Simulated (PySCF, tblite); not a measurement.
# C5H2BrFO2: geometry, infrared bands and NMR shifts

Wanted: the infrared bands and NMR shifts of C5H2BrFO2 (`O=C(Br)c1cc(F)co1`), by calculation.

Computed with tblite 0.8.0 and PySCF 2.14.0, with density-fitted response routines of our own, on a single molecule in the gas phase. Atoms are numbered from 0 throughout.

### Step 1. The molecule as given

11 atoms, charge 0, multiplicity 1; geometry from: force field or distance geometry start.

Bonds of the start (Å): O0–C1 1.24, C1–Br2 1.92, C1–C3 1.44, C3–C4 1.39, C4–C5 1.41, C5–F6 1.33, C5–C7 1.37, C7–O8 1.36, O8–C3 1.36, C4–H9 1.08, C7–H10 1.08.

### Step 2. Geometry optimisation with GFN2-xTB

The job: settings as JSON, then the geometry in Å.

```
{"job": {"kind": "relax", "xc": "GFN2-xTB", "basis": "xTB"}, "charge": 0, "multiplicity": 1}
O      2.663300    -1.186700    -0.127000
C      2.021900    -0.136400     0.001100
Br     3.087700     1.438000     0.254200
C      0.590600    -0.015000    -0.004000
C     -0.388600    -0.992800    -0.140300
C     -1.617700    -0.312600    -0.074200
F     -2.823600    -0.861200    -0.172600
C     -1.342600     1.019900     0.124100
O      0.003100     1.203100     0.169500
H     -0.225400    -2.050200    -0.289800
H     -1.963300     1.896600     0.232900
```

Run with:

```
OMP_NUM_THREADS=1 python probes_run.py task.json out
```

The driver reads the jobs from task.json and runs them one after another.

What it wrote:

```text
step      E/eV     max force
  0    -779.48638    3.558
  1    -779.50957    4.281
  2    -779.60460    0.668
  3    -779.61450    0.409
  4    -779.63232    0.516
  5    -779.63818    0.314
  6    -779.64320    0.256
  7    -779.64574    0.200
  8    -779.64794    0.199
  9    -779.64914    0.123
 10    -779.65008    0.108
 11    -779.65082    0.123
 12    -779.65147    0.085
 13    -779.65211    0.082
 14    -779.65284    0.101
 15    -779.65350    0.112
 16    -779.65401    0.086
 17    -779.65441    0.072
 18    -779.65484    0.078
 19    -779.65530    0.085
 20    -779.65562    0.069
 21    -779.65579    0.032
 22    -779.65589    0.039
 23    -779.65596    0.038
 24    -779.65602    0.022
 25    -779.65605    0.013
 26    -779.65606    0.006
```

Along the way:

| step | energy from step 0 (eV) | largest force (eV/Å) |
| --- | --- | --- |
| 0 | 0.0000 | 3.5582 |
| 1 | -0.0232 | 4.2805 |
| 2 | -0.1182 | 0.6678 |
| 3 | -0.1281 | 0.4088 |
| 4 | -0.1459 | 0.5163 |
| 5 | -0.1518 | 0.3140 |
| 6 | -0.1568 | 0.2561 |
| 7 | -0.1594 | 0.1999 |
| 8 | -0.1616 | 0.1993 |
| 9 | -0.1628 | 0.1233 |
| 10 | -0.1637 | 0.1075 |
| 11 | -0.1644 | 0.1230 |
| 12 | -0.1651 | 0.0845 |
| 13 | -0.1657 | 0.0816 |
| 14 | -0.1665 | 0.1008 |
| 15 | -0.1671 | 0.1122 |
| 16 | -0.1676 | 0.0863 |
| 17 | -0.1680 | 0.0722 |
| 18 | -0.1685 | 0.0779 |
| 19 | -0.1689 | 0.0845 |
| 20 | -0.1692 | 0.0685 |
| 21 | -0.1694 | 0.0316 |
| 22 | -0.1695 | 0.0388 |
| 23 | -0.1696 | 0.0382 |
| 24 | -0.1696 | 0.0220 |
| 25 | -0.1697 | 0.0135 |
| 26 | -0.1697 | 0.0062 |

Close pairs (by a distance rule), those that changed most:

| bond | before (Å) | after (Å) | change (Å) |
| --- | --- | --- | --- |
| O0–C1 | 1.237 | 1.187 | -0.051 |
| C1–Br2 | 1.918 | 1.959 | +0.041 |
| C7–O8 | 1.359 | 1.328 | -0.031 |
| C3–O8 | 1.363 | 1.348 | -0.016 |
| C4–H9 | 1.080 | 1.070 | -0.010 |
| C3–C4 | 1.391 | 1.382 | -0.008 |
| C7–H10 | 1.080 | 1.072 | -0.008 |
| C1–C3 | 1.436 | 1.441 | +0.004 |

The end geometry stands in the next job.

### Step 3. Infrared spectrum with GFN2-xTB

The job: settings as JSON, then the geometry in Å.

```
{"job": {"kind": "ir", "xc": "GFN2-xTB", "basis": "xTB"}, "charge": 0, "multiplicity": 1}
O      2.658274    -1.190521    -0.130078
C      2.024075    -0.196387     0.001514
Br     2.934186     1.519265     0.260324
C      0.592187    -0.038925     0.001650
C     -0.383740    -1.006146    -0.150123
C     -1.595479    -0.301164    -0.069561
F     -2.815052    -0.817680    -0.161069
C     -1.289941     1.024306     0.121084
O      0.028846     1.174582     0.163100
H     -0.237995    -2.056464    -0.295598
H     -1.909936     1.891805     0.232796
```

What it wrote:

```text
mode    cm-1     km/mol
  1      51.5      1.03
  2     105.3      1.60
  3     141.1      4.70
  4     238.6      1.35
  5     330.1      4.35
  6     333.9      3.42
  7     398.4      4.97
  8     518.5      3.47
  9     550.3     24.60
 10     598.9      0.09
 11     641.8     70.36
 12     655.6      4.30
 13     756.1    139.89
 14     765.8     28.32
 15     835.8      8.07
 16     962.8      0.15
 17    1009.0     50.02
 18    1089.0      6.77
 19    1119.6      6.39
 20    1253.1     52.79
 21    1288.8    154.24
 22    1374.2     56.65
 23    1472.2    260.99
 24    1583.6     93.80
 25    1813.6    503.32
 26    3177.9      8.21
 27    3199.4      2.93
```

Which atoms move in the most intense modes:

| cm⁻¹ | km/mol | atoms |
| --- | --- | --- |
| 642 | 70.4 | F6 42 %, C1 13 %, O8 13 % |
| 756 | 139.9 | C1 49 %, O8 19 % |
| 1253 | 52.8 | C7 43 %, O8 36 % |
| 1289 | 154.2 | C3 57 %, O8 18 % |
| 1374 | 56.6 | C5 42 %, C4 23 %, C7 16 %, C3 15 % |
| 1472 | 261.0 | C3 48 %, C5 22 %, C4 21 % |
| 1584 | 93.8 | C5 48 %, C7 23 %, C4 14 % |
| 1814 | 503.3 | C1 61 %, O0 38 % |

### Step 4. Nuclear shieldings: PBE0/pcSseg-1

The job, as its differences from that of step 3:

```diff
@@ -1,2 +1,2 @@
-{"job": {"kind": "ir", "xc": "GFN2-xTB", "basis": "xTB"}, "charge": 0, "multiplicity": 1}
+{"job": {"kind": "nmr", "xc": "PBE0", "basis": "pcSseg-1"}, "charge": 0, "multiplicity": 1}
 O      2.658274    -1.190521    -0.130078
```

Level: GIAO PBE0/pcSseg-1 NMR shielding, non-relativistic, gas phase.

What it wrote:

```text
coarse grid: 53840 points
cycle   1  E = -3014.8841566739  dE =  7.910e-01  |g| = 1.144e+00  |ddm| = 3.565e+00
cycle   2  E = -3014.1809735932  dE =  7.032e-01  |g| = 2.137e+00  |ddm| = 2.643e+00
cycle   3  E = -3015.0208831259  dE = -8.399e-01  |g| = 4.251e-01  |ddm| = 2.267e+00
cycle   4  E = -3015.0506590596  dE = -2.978e-02  |g| = 1.893e-01  |ddm| = 5.478e-01
cycle   5  E = -3015.0569807245  dE = -6.322e-03  |g| = 5.575e-02  |ddm| = 1.864e-01
cycle   6  E = -3015.0574437283  dE = -4.630e-04  |g| = 2.198e-02  |ddm| = 5.492e-02
cycle   7  E = -3015.0575518293  dE = -1.081e-04  |g| = 4.093e-03  |ddm| = 2.050e-02
cycle   8  E = -3015.0575547048  dE = -2.875e-06  |g| = 1.221e-03  |ddm| = 4.343e-03
final grid: 113880 points
cycle   9  E = -3015.0575730723  dE =  4.329e-07  |g| = 1.991e-03  |ddm| = 3.473e-03
cycle  10  E = -3015.0575709876  dE =  2.085e-06  |g| = 3.821e-03  |ddm| = 5.065e-03
cycle  11  E = -3015.0575738079  dE = -2.820e-06  |g| = 5.222e-04  |ddm| = 3.518e-03
cycle  12  E = -3015.0575738583  dE = -5.033e-08  |g| = 4.480e-05  |ddm| = 4.531e-04
cycle  13  E = -3015.0575738586  dE = -3.556e-10  |g| = 1.185e-05  |ddm| = 5.610e-05
converged SCF energy = -3015.0575738586

GIAO shielding tensors (ppm)
atom      isotropic    diamagn.    paramagn.     s11        s22        s33       span
  0 O     -239.128     396.240    -635.367   -667.617   -288.852    239.086    906.703
  1 C       15.132     241.434    -226.302    -70.980     46.406     69.971    140.951
  2 Br    1641.783    3122.396   -1480.613    750.477   1415.345   2759.527   2009.051
  3 C       40.347     258.531    -218.184    -20.525     41.624     99.942    120.467
  4 C       68.754     254.090    -185.336      0.178     42.168    163.915    163.737
  5 C       21.373     254.511    -233.138    -30.998     22.326     72.790    103.788
  6 F      340.768     469.861    -129.092    279.533    308.455    434.317    154.784
  7 C       46.127     252.289    -206.163    -18.145     40.535    115.989    134.133
  8 O       40.864     395.413    -354.549   -113.314    -17.315    253.221    366.535
  9 H       24.198      31.483      -7.285     21.593     24.673     26.326      4.733
 10 H       23.910      29.000      -5.090     20.947     25.002     25.781      4.833
```

Run time: 94 s. Hardware: 1 thread, shared host.

The references, computed at this level on geometries of the same kind, shield at (ppm): ¹H TMS 31.72, ¹³C TMS 186.9, ¹⁹F CFCl3 170.9, ¹⁷O H2O 336.1, ⁷⁹Br HBr 2622. Their shielding less the atom's gives the shift. The references are single molecules in the gas phase, so shifts against H2O, NH3, PH3, H3PO4 or CFCl3 are not on the usual liquid scales and can be off by tens of ppm.

| atoms | environment | σ (ppm) | δ (ppm) | δ scaled to CDCl3 |
| --- | --- | --- | --- | --- |
| C1 | carbonyl carbon | 15.1 | 171.8 | 150.9 |
| C5 | aromatic carbon bearing fluorine | 21.4 | 165.6 | 159.7 |
| C3 | substituted aromatic carbon next to the ring oxygen | 40.3 | 146.6 | 141.1 |
| C7 | aromatic CH next to the ring oxygen | 46.1 | 140.8 | 135.5 |
| C4 | aromatic CH | 68.8 | 118.2 | 113.4 |
| H10 | hydrogen on an aromatic CH next to the ring oxygen | 23.91 | 7.81 | 7.47 |
| H9 | hydrogen on an aromatic CH | 24.20 | 7.52 | 7.19 |
| O0 | carbonyl oxygen | -239.1 | 575.2 | – |
| O8 | aromatic ring oxygen | 40.9 | 295.2 | – |
| Br2 | bromine bonded to C | 1642 | 980 | – |
| F6 | aryl fluorine | 340.8 | -169.8 | – |

The scaled column applies a straight-line fit of computed shieldings to shifts measured in CDCl3, with any fitted terms for Cl, Br or S neighbours, and one for carbons that bear F (root-mean-square error 0.16 ppm for H, 1.9 ppm for C).

The run also stored atomic charges by several schemes (e):

| atoms | Mulliken | IAO | Hirshfeld | ESP fit |
| --- | --- | --- | --- | --- |
| O0 | -0.29 | -0.34 | -0.20 | -0.31 |
| C1 | 0.29 | 0.31 | 0.14 | 0.23 |
| Br2 | -0.15 | -0.07 | -0.07 | -0.09 |
| C3 | 0.22 | 0.10 | 0.04 | 0.26 |
| C4 | -0.12 | -0.20 | -0.06 | -0.27 |
| C5 | 0.25 | 0.24 | 0.06 | 0.18 |
| F6 | -0.25 | -0.24 | -0.07 | -0.13 |
| C7 | 0.14 | 0.00 | 0.02 | -0.10 |
| O8 | -0.34 | -0.19 | -0.04 | -0.21 |

Mayer bond orders: O0–C1 2.04, C1–Br2 1.01, C1–C3 0.89, C3–C4 1.41, C4–C5 1.34, C5–F6 0.98, C5–C7 1.50, C7–O8 1.12, O8–C3 1.04.

Ring of atoms C3, C4, C5, C7, O8: NICS(0) -13.7, NICS(1) -10.2, NICS(1)zz -23.8 ppm (means of both faces).

The fields below are evaluated on a grid from the run's orbitals.

Frontier orbitals at PBE0/pcSseg-1, with the share of their density that lies nearest to each atom:

| orbital | energy (eV) | lies on |
| --- | --- | --- |
| HOMO | -7.82 | C3, C7 about 27 % each; C5 15 %; Br2 8 % |
| LUMO | -2.53 | C1 24 %; O0 18 %; C4, C7 about 14 % each |

ELF in a plane through or near 11 of the atoms.

Ten even steps from '0' (0.00) to '9' (1.00):
```
0000000000000000000000000000
0000000000000000000000000000
0000001110000000000000000000
0000123454100000002200000000
0011357777300100079971000000
0135752388305761299997000000
0257827558218984499996000000
0267844255017248157730000000
0156875675227876115300000000
0022223744852531698402200000
0000014643852774662578730000
0000478675436832934735730000
0001687686104531753677720000
0000378887105999500376300000
0000136775008999800032100000
0000000110007999700000000000
0000000000001575100000000000
0000000000000000000000000000
0000000000000000000000000000
0000000000000000000000000000
```
The map spans 11.0 Å across and 9.4 Å up, centred on the molecule. Atoms in the plane (x, y in Å): O0 (-2.7, -1.2), C1 (-2.0, -0.2), Br2 (-2.9, 1.6), C3 (-0.6, 0.0), C4 (0.4, -1.0), C5 (1.6, -0.3), F6 (2.8, -0.9), C7 (1.3, 1.0), O8 (0.0, 1.2), H9 (0.2, -2.1), H10 (1.9, 1.9).

On the surface of density 0.002 e/bohr³ the electrostatic potential runs from -1.20 V near O0 to 1.74 V near H10.

### Step 5. Outcome

```
                                 quantity                                  value
strongest single infrared mode (GFN2-xTB)                  1814 cm⁻¹, 503 km/mol
             zero-point energy (GFN2-xTB)                          37.5 kcal/mol
   ¹³C shifts against TMS (PBE0/pcSseg-1)  171.8, 165.6, 146.6, 140.8, 118.2 ppm
    ¹H shifts against TMS (PBE0/pcSseg-1)                         7.81, 7.52 ppm
   ¹⁷O shifts against H2O (PBE0/pcSseg-1)                       575.2, 295.2 ppm
  ⁷⁹Br shifts against HBr (PBE0/pcSseg-1)                                980 ppm
 ¹⁹F shifts against CFCl3 (PBE0/pcSseg-1)                             -169.8 ppm
    surface potential, least and greatest                     -1.20 V and 1.74 V
```

In words: Relaxing lowered the energy by 0.170 eV in 26 steps; the close pair that moved most is O0–C1, from 1.237 to 1.187 Å. No mode is imaginary among the 27: a minimum at this level. The strongest single mode, at 1814 cm⁻¹, moves mainly C1 and O0. Unscaled tight-binding wavenumbers are off by several per cent, some by more. Its intensities can rank the bands wrongly. C1 stands next to heavy halogen, whose spin-orbit shielding this run leaves out, so the computed shift lies too far downfield, most of all for carbon beside Br or I. At PBE0/pcSseg-1: The widest tensor belongs to Br2: span 2009 ppm, with a paramagnetic part of -1481 ppm. NICS(1)zz of -24 ppm above the planar ring from C3 marks a diatropic (aromatic) ring current. By nearest atom (PBE0/pcSseg-1), the HOMO sits on C3, C7 about 27 % each; C5 15 % and the LUMO on C1 24 %; O0 18 %. Spin-orbit coupling is left out, which matters for shieldings and couplings at and beside the heavy atoms.
